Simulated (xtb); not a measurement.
# SiH2SeF (SMILES F[SiH][SeH]): levels of theory compared

Wanted: a comparison of 3 runs (GFN2-xTB, GFN0-xTB, GFN1-xTB) of SiH2SeF. 

Program for the calculation: xtb 6.7.1.

9 further runs of the same task are left out: 9 set aside as unsound or not needed.

## Step 1: The molecule

SiH2SeF: 5 atoms, total charge 0, spin state doublet. As SMILES, `F[SiH][SeH]`. One bond was lengthened or shortened from a relaxed shape.

Bond lengths: F1–Si2 1.603 Å, Si2–Se3 2.619 Å, Si2–H4 1.497 Å, Se3–H5 1.470 Å. Angles: F1–Si2–Se3 105.1°, F1–Si2–H4 106.6°, Se3–Si2–H4 111.9°, Si2–Se3–H5 90.4°.

## Step 2: Energy and gradient at GFN2-xTB (run 1)

.CHRG

```
0
```

.UHF

```
1
```

coord

```
$coord angs
    -0.8937000    -1.5595380     1.3200200  F
    -0.9909000    -0.3550380     0.2662200  Si
     1.4088000     0.6933000     0.2055000  Se
    -1.3664000    -0.9657380    -1.0484800  H
     0.9531000     1.7032000    -0.7609000  H
$end
```

Launch:

```console
$ xtb coord --gfn 2 --grad > coord.out
```

What it wrote:

```text
* xtb version 6.7.1
[...]
          :  # basis functions                  26          :
[...]
          :  # electrons                        19          :
[...]
          :  Hamiltonian                  GFN2-xTB          :
[...]
          :  net charge                          0          :
          :  unpaired electrons                  1          :
[...]
   *** convergence criteria satisfied after 14 iterations ***
[...]
         ::                     SUMMARY                     ::
         :::::::::::::::::::::::::::::::::::::::::::::::::::::
         :: total energy             -10.672369016066 Eh    ::
         :: gradient norm              0.043522645160 Eh/a0 ::
         :: HOMO-LUMO gap              2.505559101703 eV    ::
         ::.................................................::
         :: SCC energy               -10.697040003801 Eh    ::
         :: -> isotropic ES            0.025160226349 Eh    ::
         :: -> anisotropic ES         -0.002484026811 Eh    ::
         :: -> anisotropic XC         -0.000401852253 Eh    ::
         :: -> dispersion             -0.002567180051 Eh    ::
         :: repulsion energy           0.024670987735 Eh    ::
         :: add. restraining           0.000000000000 Eh    ::
         :: total charge              -0.000000000000 e     ::
         :::::::::::::::::::::::::::::::::::::::::::::::::::::
[...]
        10        1.0000           -0.3449772              -9.3873 (HOMO)
        11                         -0.2528996              -6.8817 (LUMO)
[...]
     #   Z          covCN         q      C6AA      α(0)
     1   9 F        0.705    -0.225    11.504     4.005
     2  14 Si       2.330     0.518   176.267    28.742
     3  34 Se       1.639    -0.412   249.514    27.533
     4   1 H        0.907    -0.014     3.320     2.850
     5   1 H        0.922     0.133     1.513     1.924
[...]
molecular dipole:
                 x           y           z       tot (Debye)
 q only:       -1.413       0.227      -0.623
   full:       -1.020       0.002      -0.739       3.201
molecular quadrupole (traceless):
[...]
          | TOTAL ENERGY              -10.672369016066 Eh   |
          | GRADIENT NORM               0.043522645160 Eh/α |
          | HOMO-LUMO GAP               2.505559101703 eV   |
           -------------------------------------------------
[...]
```

Standard error:

```text
normal termination of xtb
```

It took 0.047 s on 1 thread of Intel Xeon Platinum 8259CL at 2.50GHz (Skylake/Cascade Lake), shared host.

## Step 3: Energy and gradient at GFN0-xTB (run 2)

geom.xyz

```xyz
5
FH2SeSi
F     -0.89370000    -1.55953800     1.32002000
Si    -0.99090000    -0.35503800     0.26622000
Se     1.40880000     0.69330000     0.20550000
H     -1.36640000    -0.96573800    -1.04848000
H      0.95310000     1.70320000    -0.76090000
```

Launch:

```console
$ xtb geom.xyz --grad -c 0 --uhf 1 --gfn 0 -P 1 | tee out.txt
```

What it wrote:

```text
* xtb version 6.7.1
[...]
          :  # basis functions                  28          :
[...]
          :  # electrons                        19          :
[...]
 Zeroth order Hamiltonian       ...        0 min,  0.000 sec ( 12.228%)
[...]
         ::                     SUMMARY                     ::
         :::::::::::::::::::::::::::::::::::::::::::::::::::::
         :: total energy              -9.990285338321 Eh    ::
         :: gradient norm              0.042427069345 Eh/a0 ::
         :: HOMO-LUMO gap              1.322285220276 eV    ::
         ::.................................................::
         :: H0 energy                 -9.941993634824 Eh    ::
         :: repulsion energy           0.039182889163 Eh    ::
         :: electrostat energy        -0.086530077210 Eh    ::
         :: -> Gsolv                   0.000000000000 Eh    ::
         ::    -> Gsasa                0.000000000000 Eh    ::
         ::    -> Gshift               0.000000000000 Eh    ::
         :: dispersion energy         -0.000944515451 Eh    ::
         :: short-range corr.          0.000000000000 Eh    ::
         :: add. restraining           0.000000000000 Eh    ::
         :: total charge              -0.000000000000 e     ::
         :::::::::::::::::::::::::::::::::::::::::::::::::::::
[...]
        10        1.0000           -0.3295881              -8.9685 (HOMO)
        11                         -0.2809950              -7.6463 (LUMO)
[...]
     #   Z          covCN         q      C6AA      α(0)
     1   9 F        0.705    -0.281    12.170     4.020
     2  14 Si       2.330     0.550   200.533    29.927
     3  34 Se       1.639    -0.333   238.710    27.000
     4   1 H        0.907    -0.071     4.663     3.378
     5   1 H        0.922     0.137     1.486     1.907
[...]
     #   Z sym  total        # sym  WBO       # sym  WBO       # sym  WBO
 ---------------------------------------------------------------------------
     1   9 F    1.193 --     2 Si   1.155
     2  14 Si   2.895 --     1 F    1.155     4 H    0.926     3 Se   0.794
     3  34 Se   1.824 --     5 H    0.965     2 Si   0.794
     4   1 H    0.985 --     2 Si   0.926
     5   1 H    0.985 --     3 Se   0.965
 ---------------------------------------------------------------------------
[...]
          | TOTAL ENERGY               -9.990285338321 Eh   |
          | GRADIENT NORM               0.042427069345 Eh/α |
          | HOMO-LUMO GAP               1.322285220276 eV   |
           -------------------------------------------------
[...]
```

Standard error:

```text
normal termination of xtb
```

Wall time 0.063 s (1 thread of Intel Xeon Platinum 8259CL at 2.50GHz (Skylake/Cascade Lake), shared host).

## Step 4: Energy and gradient at GFN1-xTB (run 3)

coord

```
$coord
     -1.688848237578     -2.947099700947      2.494476279029  f
     -1.872529616892     -0.670924583835      0.503082888898  si
      2.662246164373      1.310147122203      0.388338718611  se
     -2.582121776689     -1.824980328144     -1.981340047148  h
      1.801097969381      3.218581535463     -1.437892608228  h
$end
```

Launch:

```console
$ xtb --grad --uhf 1 --json --gfn 1 -- coord | tee coord.out
```

What it wrote:

```text
* xtb version 6.7.1
[...]
          :  # basis functions                  28          :
[...]
          :  # electrons                        19          :
[...]
          :  Hamiltonian                  GFN1-xTB          :
[...]
          :  net charge                          0          :
          :  unpaired electrons                  1          :
[...]
   *** convergence criteria satisfied after 10 iterations ***
[...]
         ::                     SUMMARY                     ::
         :::::::::::::::::::::::::::::::::::::::::::::::::::::
         :: total energy             -11.439133493767 Eh    ::
         :: gradient norm              0.066488175762 Eh/a0 ::
         :: HOMO-LUMO gap              3.254126847465 eV    ::
         ::.................................................::
         :: SCC energy               -11.462050758994 Eh    ::
         :: -> electrostatic           0.012733897778 Eh    ::
         :: repulsion energy           0.024292570230 Eh    ::
         :: dispersion energy         -0.001375305002 Eh    ::
         :: halogen bond corr.         0.000000000000 Eh    ::
         :: add. restraining           0.000000000000 Eh    ::
         :: total charge              -0.000000000000 e     ::
         :::::::::::::::::::::::::::::::::::::::::::::::::::::
[...]
        10        1.0000           -0.3213548              -8.7445 (HOMO)
        11                         -0.2017679              -5.4904 (LUMO)
[...]
     #   Z sym  total        # sym  WBO       # sym  WBO       # sym  WBO
 ---------------------------------------------------------------------------
     1   9 f    1.326 --     2 si   1.292
     2  14 si   3.405 --     1 f    1.292     3 se   1.145     4 h    0.936
     3  34 se   2.208 --     2 si   1.145     5 h    0.975
     4   1 h    1.016 --     2 si   0.936
     5   1 h    1.009 --     3 se   0.975
 ---------------------------------------------------------------------------
[...]
          | TOTAL ENERGY              -11.439133493767 Eh   |
          | GRADIENT NORM               0.066488175762 Eh/α |
          | HOMO-LUMO GAP               3.254126847465 eV   |
           -------------------------------------------------
[...]
```

Standard error:

```text
normal termination of xtb
```

Run time: 0.043 s. Hardware: 1 thread of Intel Xeon Platinum 8259CL at 2.50GHz (Skylake/Cascade Lake), shared host.

## Step 5: The series

```
run     level  energy (Eh)  dipole moment (D)  HOMO energy (eV)  LUMO energy (eV)  wall time
  1  GFN2-xTB   -10.672369               3.20             -9.39             -6.88    0.047 s
  2  GFN0-xTB    -9.990285               5.73             -8.97             -7.65    0.063 s
  3  GFN1-xTB   -11.439133               1.77             -8.74             -5.49    0.043 s
```

## Step 6: Outcome

| quantity | value |
| --- | --- |
| run 3: total energy | -11.43913 Eh |
| run 3: dipole moment | 1.77 D |
| run 3: HOMO energy (partly filled) | -8.74 eV |
| run 3: LUMO energy | -5.49 eV |
| run 3: dispersion energy | -3.61 kJ/mol |
| run 3: largest force on an atom | 2.486 eV/Å |

**Reading.** The dipole moment (its size) runs from 1.77 D (GFN1-xTB) to 5.73 D (GFN0-xTB). Force-field and semi-empirical energies have zeros of their own, so their totals don't compare. All runs together took 0.15 s, the longest 0.063 s.
